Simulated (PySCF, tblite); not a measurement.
**C6H7F3Ge: geometry, infrared bands and NMR shifts**

Aim: predict the infrared bands and NMR shifts of C6H7F3Ge (`FC(F)=[C](F)[GeH]1[CH2]C=C[CH2]1`).

The runs use tblite 0.8.0 and PySCF 2.14.0, with density-fitted response routines of our own; the level of theory stands in each step. All values are computed, except where a source is named. Atoms are numbered from 0 throughout.

## 1. The molecule as given

17 atoms, charge 0, multiplicity 1; geometry from: force field or distance geometry start.

Bonds of the start (Å): F0–C1 1.37, C1–F2 1.37, C1–C3 1.33, C3–F4 1.36, C3–Ge5 1.91, Ge5–C6 1.97, C6–C7 1.48, C7–C8 1.29, C8–C9 1.47, C9–Ge5 1.95, Ge5–H10 1.54, C6–H11 1.09, C6–H12 1.10, C7–H13 1.12, C8–H14 1.13, C9–H15 1.10, C9–H16 1.11.

## 2. Relaxing the molecule with GFN2-xTB

What the job is given:

```
{"job": {"kind": "relax", "xc": "GFN2-xTB", "basis": "xTB"}, "charge": 0, "multiplicity": 1}
F      1.590500    -0.328400     1.481200
C      2.280600    -0.563600     0.326800
F      3.563000    -1.039600     0.371200
C      1.756600    -0.348400    -0.881300
F      2.511800    -0.619800    -1.980900
Ge    -0.014900     0.298800    -1.153700
C     -0.540900     1.578800     0.254900
C     -0.996300     0.604400     1.272000
C     -1.371000    -0.566800     0.897000
C     -1.363600    -0.959300    -0.516200
H     -0.281800     0.842200    -2.565700
H      0.298500     2.142700     0.652500
H     -1.353500     2.183800    -0.183700
H     -1.007900     0.911800     2.349500
H     -1.736700    -1.320800     1.658400
H     -2.337000    -0.808500    -1.015600
H     -1.004500    -1.995300    -0.677500
```

Started as:

```
$ OMP_NUM_THREADS=1 python probes_run.py task.json out
```

One launch serves the whole session: the jobs run in the order shown.

**Question.** This job is followed by: GFN2-xTB harmonic vibrations, gas phase; GIAO PBE0/pcSseg-1 NMR shielding, non-relativistic, gas phase. What will the session give for the following? strongest single infrared mode (GFN2-xTB); zero-point energy (GFN2-xTB); ¹³C shifts against TMS (PBE0/pcSseg-1, means over atoms taken as alike); ¹H shifts against TMS (PBE0/pcSseg-1, means over atoms taken as alike); ¹⁹F shifts against CFCl3 (PBE0/pcSseg-1); ⁷³Ge shifts against GeMe4 (PBE0/pcSseg-1).

The runs gave:

```
                                                               quantity                          value
                              strongest single infrared mode (GFN2-xTB)          1954 cm⁻¹, 339 km/mol
                                           zero-point energy (GFN2-xTB)                  69.2 kcal/mol
¹³C shifts against TMS (PBE0/pcSseg-1, means over atoms taken as alike)  170.4, 138.8, 137.7, 22.6 ppm
 ¹H shifts against TMS (PBE0/pcSseg-1, means over atoms taken as alike)     6.17, 5.01, 2.09, 1.98 ppm
                               ¹⁹F shifts against CFCl3 (PBE0/pcSseg-1)      -85.9, -122.7, -202.7 ppm
                              ⁷³Ge shifts against GeMe4 (PBE0/pcSseg-1)                        -54 ppm
```

In words: Over 109 steps the energy fell by 0.731 eV; of the close pairs, C3–Ge5 changed most, 1.906 to 1.974 Å. All 45 modes are real, so the xTB geometry is a minimum. The strongest single mode, at 1954 cm⁻¹, moves mainly H10. Unscaled tight-binding wavenumbers are off by several per cent, some by more. Its intensities can rank the bands wrongly. The most deshielded hydrogen is H13, H14 (mean) (hydrogen on an alkene CH), at 6.17 ppm: a vinylic proton, deshielded by the sp2 carbon and the C=C anisotropy. At PBE0/pcSseg-1: The widest tensor belongs to C7, C8: span 198 ppm, with a paramagnetic part of -206 ppm. Spin-orbit coupling is left out, which matters for shieldings and couplings at and beside the heavy atoms.

Wall times with 17 atoms in the input: PBE0/pcSseg-1 NMR shielding in PySCF, 1.7 min, on one thread of Arm Neoverse N1. The hosts were shared with other jobs.
